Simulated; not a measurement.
# BAs2: a trial structure relaxed, part 3 of 4

Aim: relax a trial structure of BAs2 and see where it ends.

DFT PBE, scalar-relativistic, plane waves, PAW.

### 5 Relaxation on the finer mesh

The end of the coarse run is made exact in the group found at a tolerance of 0.06 Å and reduced to its primitive cell.

input.yaml reads:

```yaml
crystal:
  lattice:
    - [4.7436346723, 0.0, 0.0]
    - [-2.3718173362, 4.1081081325, 0.0]
    - [0.0, 0.0, 2.5665358978]
  atoms:
    - { symbol: B, position: [0.0, 0.0, 0.5] }
    - { symbol: As, position: [0.3333333333, 0.6666666667, 0.0] }
    - { symbol: As, position: [0.6666666667, 0.3333333333, 0.0] }
basis:
  ecutwfc: 420
kpoints:
  mp_grid: { grid: [12, 12, 18] }
hamiltonian:
  xc: pbe
scf:
  occupations: { method: gaussian, width: 0.1 }
output:
  forces: true
  stress: true
  eigenvalues: true
  write_density: true
  write_potential: true
  elf: true
  volumetric_format: npy
relax:
  adjacent_minimum: "off"
  f_tol: 0.01
  max_steps: 80
  cell: { stress_tol: 0.05 }
```

Started as:

```
> dft run input.yaml --threads 1 --pin off --max-ram 2560MiB --backend cpu --events-out ev --progress --plain --runs-dir out
```

The log of the run:

```text
Warning: RAYON_NUM_THREADS=1 ignored (pool sized by the plan → 1); use --threads N
Engine: dft, x86_64-unknown-linux-gnu
Pseudopotentials: kind: paw
Pseudopotential: B, paw, valence charge 3, recommended cutoff 420 eV (normal), B.paw
Pseudopotential: As, paw, valence charge 15, recommended cutoff 420 eV (normal), As.paw
Functional definition: PBE
  parameter kappa = 0.804
  parameter beta = 0.06672455060314922
  exchange = pbe_x(kappa = kappa, mu = beta*pi^2/3)
  correlation = pbe_c(beta = beta)
Crystal: 3 atoms, lattice volume = 50.015 Å³
Basis set: ecut = 420 eV, 951 PW (Γ), exchange–correlation on 64×64×36 points (8 copies of the dense FFT grid, shifted against one another)
Bands: 21, of which v1, the nominal top of the filled ones, is band 17 counted from 1 (16 counted from 0)
Symmetry: 24 space group operations
Space group: P6/mmm (ITA 191), of the structure as read, at distance tolerance 3.7e-5 Å
k-points: 190 of 2592
Non-local potential: B, projectors of the file, l = 0: 2, l = 1: 2, l = 2: 1
Non-local potential: As, projectors of the file, l = 0: 2, l = 1: 2, l = 2: 3, l = 3: 1
PAW form: soft (Blöchl's): semilocal exchange-correlation on the pseudo side does not see the compensation charge
PAW one-centre angular grid: B, 110 points (default); XC on 64 Gauss nodes
PAW one-centre angular grid: As, 590 points (default); XC on 64 Gauss nodes
Initial density: superposition of atomic densities (neutral atoms: chi_scale 0, normalization atom), corrected by the library's trained network
Initial wavefunctions: pseudopotential atomic-orbital guess
Functional: x = pbe(κ = 0.804, μ = 0.2195149727645171), c = pbe(β = 0.06672455060314922)
SCF iter   1: F=—  HF=-9864.097423 eV  |F-HF|=—  |Δ(HF+E_count)|=         —  Δρ=2.63e-3  dr2=8.00e-3  ethr=1.77e-3  ⟨swp⟩=5.3  Hψ=16686  notcnv=0
preconditioner: auto → none  [metal: Δε(μ)=0.038 eV  Ē_g=8.707 eV  σ=0.100 eV  W_gap=0.21  n_scr=8 (ndim 8)  ℏωp=18.9 eV  f_vac=0.000  D(μ)=1.45/eV (n_scr^D=6)  sad-step TF]
SCF iter   2: F=—  HF=-9864.097120 eV  |F-HF|=—  |Δ(HF+E_count)|=   3.04e-4  Δρ=1.97e-3  dr2=5.03e-3  ethr=2.42e-5  ⟨swp⟩=1.2  Hψ=5563  notcnv=0
SCF iter   3: F=—  HF=-9864.096465 eV  |F-HF|=—  |Δ(HF+E_count)|=   6.54e-4  Δρ=5.21e-4  dr2=3.78e-4  ethr=1.53e-5  ⟨swp⟩=1.7  Hψ=4157  notcnv=0  defer=2
SCF iter   4: F=—  HF=-9864.096382 eV  |F-HF|=—  |Δ(HF+E_count)|=   8.28e-5  Δρ=9.91e-5  dr2=2.61e-6  ethr=1.15e-6  ⟨swp⟩=2.7  Hψ=6544  notcnv=0  defer=3
SCF iter   5: F=—  HF=-9864.096407 eV  |F-HF|=—  |Δ(HF+E_count)|=   2.46e-5  Δρ=1.88e-5  dr2=7.32e-8  ethr=7.90e-9  ⟨swp⟩=2.0  Hψ=7102  notcnv=0  defer=3
SCF iter   6: F=-9864.096407 eV  HF=-9864.096407 eV  |F-HF|=5.01e-9  |Δ(HF+E_count)|=   1.15e-7  Δρ=4.18e-6  dr2=5.28e-9  ethr=2.22e-10  ⟨swp⟩=5.3  Hψ=22552  notcnv=0
SCF 1 converged in 6 iterations: F = -9864.096407 eV  dr2 = 5.28e-9
relax step   1: F+E_penalty+E_count = -9864.09640712 eV  Δ(F+E_penalty+E_count) = +0.000e0 eV  max|allowed force component| = 2.313e-17 eV/Å  Δτ_max = 0.0000 Å  P = -0.890 GPa  Ω = 50.015 Å³  (6 SCF iters, dr2 threshold 1.00e-7 eV, accepted)
Crystal: 3 atoms, lattice volume = 48.060 Å³
Basis set: ecut = 420 eV, 939 PW (Γ), exchange–correlation on 64×64×36 points (8 copies of the dense FFT grid, shifted against one another)
Initial density: handed on by an earlier stage of this run
Initial wavefunctions: those handed on with the density
iter 1 solved again at ethr=1.06e-5 eV; its pass at ethr=3.10e-3 eV (dr2=3.50e-3 eV) is discarded
SCF iter   1: F=—  HF=-9864.152060 eV  |F-HF|=—  |Δ(HF+E_count)|=         —  Δρ=2.28e-3  dr2=3.59e-3  ethr=1.06e-5  ⟨swp⟩=2.0  Hψ=23877  notcnv=0
preconditioner: auto → none  [metal: Δε(μ)=0.019 eV  Ē_g=8.882 eV  σ=0.100 eV  W_gap=0.11  n_scr=8 (ndim 8)  ℏωp=19.3 eV  f_vac=0.000  D(μ)=1.32/eV (n_scr^D=6)]
SCF iter   2: F=—  HF=-9864.151469 eV  |F-HF|=—  |Δ(HF+E_count)|=   5.91e-4  Δρ=9.97e-4  dr2=5.73e-4  ethr=1.06e-5  ⟨swp⟩=1.4  Hψ=4086  notcnv=0
SCF iter   3: F=—  HF=-9864.151394 eV  |F-HF|=—  |Δ(HF+E_count)|=   7.45e-5  Δρ=7.99e-5  dr2=1.36e-6  ethr=1.74e-6  ⟨swp⟩=2.0  Hψ=4726  notcnv=0
SCF iter   4: F=—  HF=-9864.151414 eV  |F-HF|=—  |Δ(HF+E_count)|=   1.95e-5  Δρ=1.70e-5  dr2=5.09e-8  ethr=4.12e-9  ⟨swp⟩=2.0  Hψ=5295  notcnv=0
iter 5 did not close the SCF: its close was put off for the readings that it lacked (scf_convergence_deferred on its scf_iter line)
SCF iter   5: F=-9864.151414 eV  HF=-9864.151414 eV  |F-HF|=3.89e-9  |Δ(HF+E_count)|=   9.15e-8  Δρ=1.40e-6  dr2=1.06e-9  ethr=1.54e-10  ⟨swp⟩=2.0  Hψ=7041  notcnv=0
SCF iter   6: F=-9864.151414 eV  HF=-9864.151414 eV  |F-HF|=2.55e-11  |Δ(HF+E_count)|=   1.67e-9  Δρ=4.97e-7  dr2=3.97e-11  ethr=3.23e-12  ⟨swp⟩=4.0  Hψ=21398  notcnv=0
SCF 2 converged in 6 iterations: F = -9864.151414 eV  dr2 = 3.97e-11
relax step   2: F+E_penalty+E_count = -9864.15141370 eV  Δ(F+E_penalty+E_count) = -5.501e-2 eV  max|allowed force component| = 1.696e-17 eV/Å  Δτ_max = 0.0000 Å  P = +1.619 GPa  Ω = 48.060 Å³  energy of the carried Pulay correction = +6.379e-4 eV  (6 SCF iters, dr2 threshold 3.00e-7 eV, accepted)
Crystal: 3 atoms, lattice volume = 49.160 Å³
iter 1 solved again at ethr=2.35e-6 eV; its pass at ethr=3.10e-3 eV (dr2=7.77e-4 eV) is discarded
SCF iter   1: F=—  HF=-9864.160225 eV  |F-HF|=—  |Δ(HF+E_count)|=         —  Δρ=1.24e-3  dr2=8.23e-4  ethr=2.35e-6  ⟨swp⟩=2.1  Hψ=24725  notcnv=0
preconditioner: auto → none  [metal: Δε(μ)=0.012 eV  Ē_g=8.743 eV  σ=0.100 eV  W_gap=0.07  n_scr=8 (ndim 8)  ℏωp=19.1 eV  f_vac=0.000  D(μ)=1.51/eV (n_scr^D=8)]
SCF iter   2: F=—  HF=-9864.160124 eV  |F-HF|=—  |Δ(HF+E_count)|=   1.02e-4  Δρ=5.34e-4  dr2=1.19e-4  ethr=2.35e-6  ⟨swp⟩=1.2  Hψ=4050  notcnv=0
SCF iter   3: F=—  HF=-9864.160149 eV  |F-HF|=—  |Δ(HF+E_count)|=   2.50e-5  Δρ=7.38e-5  dr2=1.93e-6  ethr=3.62e-7  ⟨swp⟩=2.0  Hψ=4818  notcnv=0
iter 4 did not close the SCF: its close was put off for the readings that it lacked (scf_convergence_deferred on its scf_iter line)
SCF iter   4: F=-9864.160150 eV  HF=-9864.160150 eV  |F-HF|=3.09e-8  |Δ(HF+E_count)|=   1.07e-6  Δρ=1.32e-5  dr2=4.09e-8  ethr=5.85e-9  ⟨swp⟩=2.9  Hψ=7380  notcnv=0
iter 5 did not close the SCF: its close was put off for the readings that it lacked (scf_convergence_deferred on its scf_iter line)
SCF iter   5: F=-9864.160150 eV  HF=-9864.160150 eV  |F-HF|=4.79e-9  |Δ(HF+E_count)|=   9.24e-9  Δρ=3.27e-6  dr2=3.09e-9  ethr=1.24e-10  ⟨swp⟩=2.0  Hψ=7153  notcnv=0
SCF iter   6: F=-9864.160150 eV  HF=-9864.160150 eV  |F-HF|=9.82e-11  |Δ(HF+E_count)|=   1.26e-9  Δρ=7.26e-7  dr2=1.08e-10  ethr=9.36e-12  ⟨swp⟩=4.8  Hψ=22501  notcnv=0
SCF 3 converged in 6 iterations: F = -9864.160150 eV  dr2 = 1.08e-10
relax step   3: F+E_penalty+E_count = -9864.16014968 eV  Δ(F+E_penalty+E_count) = -8.736e-3 eV  max|allowed force component| = 5.089e-17 eV/Å  Δτ_max = 0.0000 Å  P = -0.103 GPa  Ω = 49.160 Å³  energy of the carried Pulay correction = +3.267e-4 eV  (6 SCF iters, dr2 threshold 3.00e-7 eV, accepted)
Crystal: 3 atoms, lattice volume = 49.132 Å³
iter 1 solved again at ethr=6.02e-8 eV; its pass at ethr=3.10e-3 eV (dr2=1.99e-5 eV) is discarded
SCF iter   1: F=—  HF=-9864.160748 eV  |F-HF|=—  |Δ(HF+E_count)|=         —  Δρ=2.16e-4  dr2=2.29e-5  ethr=6.02e-8  ⟨swp⟩=3.0  Hψ=24214  notcnv=0
preconditioner: auto → none  [metal: Δε(μ)=0.017 eV  Ē_g=8.748 eV  σ=0.100 eV  W_gap=0.10  n_scr=8 (ndim 8)  ℏωp=19.1 eV  f_vac=0.000  D(μ)=1.50/eV (n_scr^D=6)]
SCF iter   2: F=—  HF=-9864.160763 eV  |F-HF|=—  |Δ(HF+E_count)|=   1.46e-5  Δρ=9.66e-5  dr2=4.51e-6  ethr=6.02e-8  ⟨swp⟩=1.0  Hψ=3997  notcnv=0
iter 3 did not close the SCF: its close was put off for the readings that it lacked (scf_convergence_deferred on its scf_iter line)
SCF iter   3: F=-9864.160763 eV  HF=-9864.160763 eV  |F-HF|=9.98e-9  |Δ(HF+E_count)|=   3.12e-7  Δρ=7.83e-6  dr2=1.29e-8  ethr=1.37e-8  ⟨swp⟩=2.0  Hψ=4721  notcnv=0
iter 4 did not close the SCF: its close was put off for the readings that it lacked (scf_convergence_deferred on its scf_iter line)
SCF iter   4: F=-9864.160763 eV  HF=-9864.160763 eV  |F-HF|=7.82e-10  |Δ(HF+E_count)|=   1.70e-8  Δρ=1.68e-6  dr2=6.28e-10  ethr=3.91e-11  ⟨swp⟩=2.0  Hψ=7164  notcnv=0
iter 5 did not close the SCF: its close was put off for the readings that it lacked (scf_convergence_deferred on its scf_iter line)
SCF iter   5: F=-9864.160763 eV  HF=-9864.160763 eV  |F-HF|=4.18e-11  |Δ(HF+E_count)|=  3.64e-11  Δρ=4.15e-7  dr2=6.60e-11  ethr=1.90e-12  ⟨swp⟩=2.0  Hψ=7150  notcnv=0
SCF iter   6: F=-9864.160763 eV  HF=-9864.160763 eV  |F-HF|=1.82e-12  |Δ(HF+E_count)|=  9.09e-12  Δρ=6.80e-8  dr2=9.14e-13  ethr=1.00e-12  ⟨swp⟩=3.6  Hψ=18909  notcnv=0
SCF 4 converged in 6 iterations: F = -9864.160763 eV  dr2 = 9.14e-13
relax step   4: F+E_penalty+E_count = -9864.16076270 eV  Δ(F+E_penalty+E_count) = -6.130e-4 eV  max|allowed force component| = 1.735e-17 eV/Å  Δτ_max = 0.0000 Å  P = -0.074 GPa  Ω = 49.132 Å³  energy of the carried Pulay correction = +3.293e-4 eV  (6 SCF iters, dr2 threshold 3.00e-7 eV, accepted)
Crystal: 3 atoms, lattice volume = 49.070 Å³
iter 1 solved again at ethr=1.10e-8 eV; its pass at ethr=3.10e-3 eV (dr2=3.63e-6 eV) is discarded
SCF iter   1: F=—  HF=-9864.160819 eV  |F-HF|=—  |Δ(HF+E_count)|=         —  Δρ=9.04e-5  dr2=4.00e-6  ethr=1.10e-8  ⟨swp⟩=3.0  Hψ=23927  notcnv=0
preconditioner: auto → none  [metal: Δε(μ)=0.022 eV  Ē_g=8.758 eV  σ=0.100 eV  W_gap=0.12  n_scr=8 (ndim 8)  ℏωp=19.1 eV  f_vac=0.000  D(μ)=1.48/eV (n_scr^D=6)]
SCF iter   2: F=—  HF=-9864.160836 eV  |F-HF|=—  |Δ(HF+E_count)|=   1.75e-5  Δρ=3.95e-5  dr2=6.40e-7  ethr=1.10e-8  ⟨swp⟩=1.2  Hψ=4029  notcnv=0
iter 3 did not close the SCF: its close was put off for the readings that it lacked (scf_convergence_deferred on its scf_iter line)
SCF iter   3: F=-9864.160836 eV  HF=-9864.160836 eV  |F-HF|=8.37e-10  |Δ(HF+E_count)|=   2.66e-8  Δρ=5.00e-6  dr2=7.36e-9  ethr=1.94e-9  ⟨swp⟩=1.9  Hψ=4341  notcnv=0
iter 4 did not close the SCF: its close was put off for the readings that it lacked (scf_convergence_deferred on its scf_iter line)
SCF iter   4: F=-9864.160836 eV  HF=-9864.160836 eV  |F-HF|=7.66e-10  |Δ(HF+E_count)|=   4.29e-9  Δρ=1.18e-6  dr2=3.45e-10  ethr=2.23e-11  ⟨swp⟩=2.0  Hψ=7144  notcnv=0
iter 5 did not close the SCF: its close was put off for the readings that it lacked (scf_convergence_deferred on its scf_iter line)
SCF iter   5: F=-9864.160836 eV  HF=-9864.160836 eV  |F-HF|=3.27e-11  |Δ(HF+E_count)|=  2.67e-10  Δρ=4.26e-7  dr2=3.92e-11  ethr=1.05e-12  ⟨swp⟩=2.0  Hψ=7148  notcnv=0
SCF iter   6: F=-9864.160836 eV  HF=-9864.160836 eV  |F-HF|=0.00e0  |Δ(HF+E_count)|=  4.00e-11  Δρ=3.49e-8  dr2=3.02e-13  ethr=1.00e-12  ⟨swp⟩=4.0  Hψ=16932  notcnv=0
SCF 5 converged in 6 iterations: F = -9864.160836 eV  dr2 = 3.02e-13
relax step   5: F+E_penalty+E_count = -9864.16083635 eV  Δ(F+E_penalty+E_count) = -7.364e-5 eV  max|allowed force component| = 2.776e-17 eV/Å  Δτ_max = 0.0000 Å  P = +0.016 GPa  Ω = 49.070 Å³  energy of the carried Pulay correction = +3.458e-4 eV  (6 SCF iters, dr2 threshold 1.20e-7 eV, accepted)
Initial wavefunctions: pseudopotential atomic-orbital guess (no wavefunctions were taken with the density)
iter 1 solved again at ethr=5.21e-9 eV; its pass at ethr=3.10e-3 eV (dr2=1.72e-6 eV) is discarded
SCF iter   1: F=—  HF=-9864.160612 eV  |F-HF|=—  |Δ(HF+E_count)|=         —  Δρ=4.38e-5  dr2=7.85e-8  ethr=5.21e-9  ⟨swp⟩=3.1  Hψ=26710  notcnv=0
SCF iter   2: F=—  HF=-9864.160632 eV  |F-HF|=—  |Δ(HF+E_count)|=   1.96e-5  Δρ=2.25e-5  dr2=2.45e-8  ethr=2.38e-10  ⟨swp⟩=2.0  Hψ=7147  notcnv=0
SCF iter   3: F=—  HF=-9864.160632 eV  |F-HF|=—  |Δ(HF+E_count)|=   4.88e-7  Δρ=6.18e-6  dr2=1.75e-9  ethr=7.43e-11  ⟨swp⟩=2.0  Hψ=5250  notcnv=0
SCF iter   4: F=—  HF=-9864.160632 eV  |F-HF|=—  |Δ(HF+E_count)|=   3.96e-8  Δρ=5.49e-7  dr2=3.06e-11  ethr=5.29e-12  ⟨swp⟩=2.0  Hψ=7073  notcnv=0
iter 5 did not close the SCF: its close was put off for the readings that it lacked (scf_convergence_deferred on its scf_iter line)
SCF iter   5: F=-9864.160632 eV  HF=-9864.160632 eV  |F-HF|=3.64e-12  |Δ(HF+E_count)|=  1.82e-10  Δρ=6.54e-8  dr2=5.37e-13  ethr=1.00e-12  ⟨swp⟩=1.0  Hψ=3990  notcnv=0
iter 6 did not close the SCF: its close was put off for the readings that it lacked (scf_convergence_deferred on its scf_iter line)
SCF iter   6: F=-9864.160632 eV  HF=-9864.160632 eV  |F-HF|=3.64e-12  |Δ(HF+E_count)|=  5.46e-12  Δρ=7.42e-9  dr2=9.12e-15  ethr=1.00e-12  ⟨swp⟩=1.0  Hψ=3990  notcnv=0
iter 7 did not close the SCF: its close was put off for the readings that it lacked (scf_convergence_deferred on its scf_iter line)
SCF iter   7: F=-9864.160632 eV  HF=-9864.160632 eV  |F-HF|=3.64e-12  |Δ(HF+E_count)|=  1.82e-12  Δρ=1.15e-9  dr2=3.04e-16  ethr=1.00e-12  ⟨swp⟩=1.0  Hψ=3990  notcnv=0
iter 8 did not close the SCF: its close was put off for the readings that it lacked (scf_convergence_deferred on its scf_iter line)
SCF iter   8: F=-9864.160632 eV  HF=-9864.160632 eV  |F-HF|=1.82e-12  |Δ(HF+E_count)|=    0.00e0  Δρ=1.19e-10  dr2=3.76e-18  ethr=1.00e-12  ⟨swp⟩=1.0  Hψ=3990  notcnv=0
SCF iter   9: F=-9864.160632 eV  HF=-9864.160632 eV  |F-HF|=3.64e-12  |Δ(HF+E_count)|=  3.64e-12  Δρ=1.83e-11  dr2=6.63e-20  ethr=1.00e-12  ⟨swp⟩=1.0  Hψ=8750  notcnv=0
SCF 6 converged in 9 iterations: F = -9864.160632 eV  dr2 = 6.63e-20
relax step   6: F+E_penalty+E_count = -9864.16063232 eV  Δ(F+E_penalty+E_count) = +2.040e-4 eV  max|allowed force component| = 2.390e-17 eV/Å  Δτ_max = 0.0000 Å  P = +0.015 GPa  Ω = 49.070 Å³  stress off target by 4.55e-2 GPa  SCF on the basis re-selected at this cell (its energy is not comparable with the rows above)  (9 SCF iters)
basis re-selected at this cell: Δ(F+E_penalty+E_count) = +2.040e-4 eV, ΔP = -0.001 GPa vs the last step (what re-selecting the basis moved, of the pressure what is left beyond the Pulay correction that the steps carried, after the strain that the cell walked since its last selection, with what the two solves' SCF thresholds leave and, on support functions, any second-order correction that the steps lacked; it is no measure of the basis error at this ecutwfc). This SCF's stress stands 4.55e-2 GPa from its target on what of the cell is left free (relax.cell.stress_tol is 5.00e-2 GPa) and its largest allowed force component is 2.39e-17 eV/Å (relax.f_tol is 1.00e-2 eV/Å): within both
SCF converged after 9 iterations
Free energy (F): -9864.160632 eV
Harris-Foulkes:  -9864.160632 eV  (|F-HF|=3.64e-12)
Internal energy: -9864.153241 eV  (E = F + TS)
E sigma→0 (E₀):  -9864.156937 eV
Entropy (-TS):   -0.007391 eV (-2.464 meV/atom)
Fermi energy:    11.038526 eV
--- Per-component energies (eV) ---
  E_band       = -438.322358
  E_kinetic    = 239.737784
  E_local      = -3445.959577  (includes V_loc(G=0)·N_el)
  E_nonlocal   = -1325.798124
  E_hartree    = 1910.951727
  E_xc         = -187.312924
  E_vxc        = -192.324336  (∫ρ·V_xc dr)
  E_paw        = -3747.087528  (= ΣΔE_a)
  E_vpaw       = 464.118425  (= ΣTr[D̂ρ^β])
  E_aug_tail   = 0.000016  (compensation charges beyond the density's cutoff)
  E_ewald      = -3308.684615
  E_smearing   = -0.007391  (= −TS)
  E_closure    = 0.000000  (closes the sum)
  Σ components = -9864.160632   (vs F -9864.160632, Δ=0.00e0)
--- Forces (eV/Å), atoms counted from 1 ---
  atom   1  B      0.00000000     0.00000000     0.00000000
  atom   2  As     0.00000000     0.00000000     0.00000000
  atom   3  As    -0.00000000    -0.00000000     0.00000000
  max |Σ_I F_I| component: 4.63e-18 eV/Å
--- Stress (GPa, compression-positive) ---
        0.000095      -0.000000       0.000000
       -0.000000       0.000095      -0.000000
        0.000000      -0.000000       0.045517
  P = ⅓ Tr σ = 0.0152 GPa (0.152 kbar)
--- Band table (eV; the first three rows and the last of 190) ---
  k-point 0: bands = ["-25.2744", "-25.2324", "-25.2238", "-25.2238", "-25.1876", "-25.1876", "-25.1869", "-25.1869", "-25.1663", "-25.1663", "-4.0975", "1.5516", "5.8369", "6.1508", "6.1508", "7.8476", "7.8476", "14.8636", "17.4370", "17.4370", "18.1633"]
  k-point 1: bands = ["-25.2711", "-25.2290", "-25.2237", "-25.2237", "-25.1880", "-25.1880", "-25.1875", "-25.1875", "-25.1673", "-25.1673", "-4.0367", "1.6123", "5.8813", "6.2076", "6.2076", "7.9080", "7.9080", "14.1560", "17.4156", "17.4156", "17.7960"]
  k-point 2: bands = ["-25.2618", "-25.2234", "-25.2234", "-25.2193", "-25.1913", "-25.1913", "-25.1872", "-25.1872", "-25.1701", "-25.1701", "-3.8547", "1.7944", "6.0117", "6.3763", "6.3763", "8.0891", "8.0891", "12.6550", "17.0645", "17.3347", "17.3347"]
  k-point 189: bands = ["-25.2449", "-25.2278", "-25.2118", "-25.2118", "-25.2112", "-25.2112", "-25.1957", "-25.1586", "-25.1337", "-25.1337", "1.6060", "1.6060", "5.4817", "5.4817", "6.1279", "6.9779", "11.7735", "12.8528", "12.8528", "13.3724", "13.3724"]
--- Relaxed structure (5 steps of the walk, 5 accepted, 1 SCFs on fresh bases) ---
  F+E_penalty+E_count = -9864.16063232 eV   max|allowed force component| = 2.390e-17 eV/Å   (the final SCF, on the basis selected at the relaxed cell)
  cell:  # Å, volume = 49.0700 Å³
    - [4.61530105056843, 2.8086439315644644e-11, -1.1571554005793289e-32]
    - [-2.3076505253085386, 3.9969679558912254, 6.787902975986296e-33]
    - [-5.903012330820681e-33, 2.057110357710237e-33, 2.6600221212834367]
  atoms:
    - { symbol: B, position: [-6.345821280318113e-34, 3.906765763582422e-35, 0.4999999999999999] }
    - { symbol: As, position: [0.3333333333333333, 0.6666666666666666, 3.882280613352957e-35] }
    - { symbol: As, position: [0.6666666666666667, 0.3333333333333333, -2.0818404094422974e-34] }
```

It took 2.5 min on 1 thread of Intel Xeon at 2.50GHz (Skylake/Cascade Lake), shared host; peak memory 0.48 GiB.

The steps of the relaxation:

| step | energy from step 1 (eV/cell) | largest force component (eV/Å) | pressure (GPa) | volume (Å³) |
| --- | --- | --- | --- | --- |
| 1 | 0.0000 | 0.0000 | -0.89 | 50.02 |
| 2 | -0.0550 | 0.0000 | 1.62 | 48.06 |
| 3 | -0.0637 | 0.0000 | -0.10 | 49.16 |
| 4 | -0.0644 | 0.0000 | -0.07 | 49.13 |
| 5 | -0.0644 | 0.0000 | 0.02 | 49.07 |
| 6 | -0.0642 | 0.0000 | 0.02 | 49.07 |

Step 1 is the start. Step 6 repeats the geometry before it on a plane-wave basis chosen anew for that cell, so its energy need not be comparable with the rows above.

|  | before | after | change |
| --- | --- | --- | --- |
| a (Å) | 4.744 | 4.615 | -2.7 % |
| b (Å) | 4.744 | 4.615 | -2.7 % |
| c (Å) | 2.567 | 2.660 | +3.6 % |
| volume (Å³/atom) | 16.67 | 16.36 | -1.9 % |
| shortest distance (Å) | 2.567 | 2.660 | +3.6 % |
| space group (0.01 Å) | P6/mmm | P6/mmm | same |

Forces and stress were held to the start's 24 operations: a distortion of lower symmetry was not tested.

Density in a lattice plane of the grid's cell (edges 4.62 and 4.62 Å, at 0.000 of the third edge), which holds As.

Ten even steps from ' ' (0.12 e/Å³) to '@' (30.68 e/Å³):
```
                                                
                                                
                                                
                  ......                        
              ..--++--..                        
            ::++%%%%==..                        
          ..==%%@@##--                          
          ..==**++--..                          
          ..::::..                              
                                                
                                ..::::..        
                            ..--++**==..        
                            --##@@%%==..        
                          ..==%%%%++::          
                          ..--++--..            
                          ......                
                                                
                                                
                                                
                                                
```
Columns run along the first of these edges and rows up along the second, over one cell in 24 and 20 even steps from the bottom left corner. Atoms in the plane (fractional): As at (0.33, 0.67), As at (0.67, 0.33).

ELF in the same plane.

Ten even steps from '0' (0.16) to '9' (0.65):
```
432100135788887520001234
321001468999987520001233
100024789999998530001121
000257987667998630000000
002589852125898520000000
135898413215897521111111
357996224137987533444433
679985212379987666777766
889996446899888889999887
889998889998889998889998
878899998888899864469998
666777766678997321258997
333444433578973142269975
111111112579851231489853
000000002589852125898520
000000003689976678975200
112110003589999998742000
333210002578999986410012
443210002578888753100123
543200013578887531000234
```
Columns run along the first of these edges and rows up along the second, over one cell in 24 and 20 even steps from the bottom left corner. Atoms in the plane (fractional): As at (0.33, 0.67), As at (0.67, 0.33).

Both are smooth fields of the valence electrons: close to the nuclei they are not physical.

Maxima of ELF outside the ion cores: 0.83 in the shell around B, 0.8 Å from B; 0.65 in the shell around As, 0.8 Å from As.

(Part 3 of 4 ends here.)
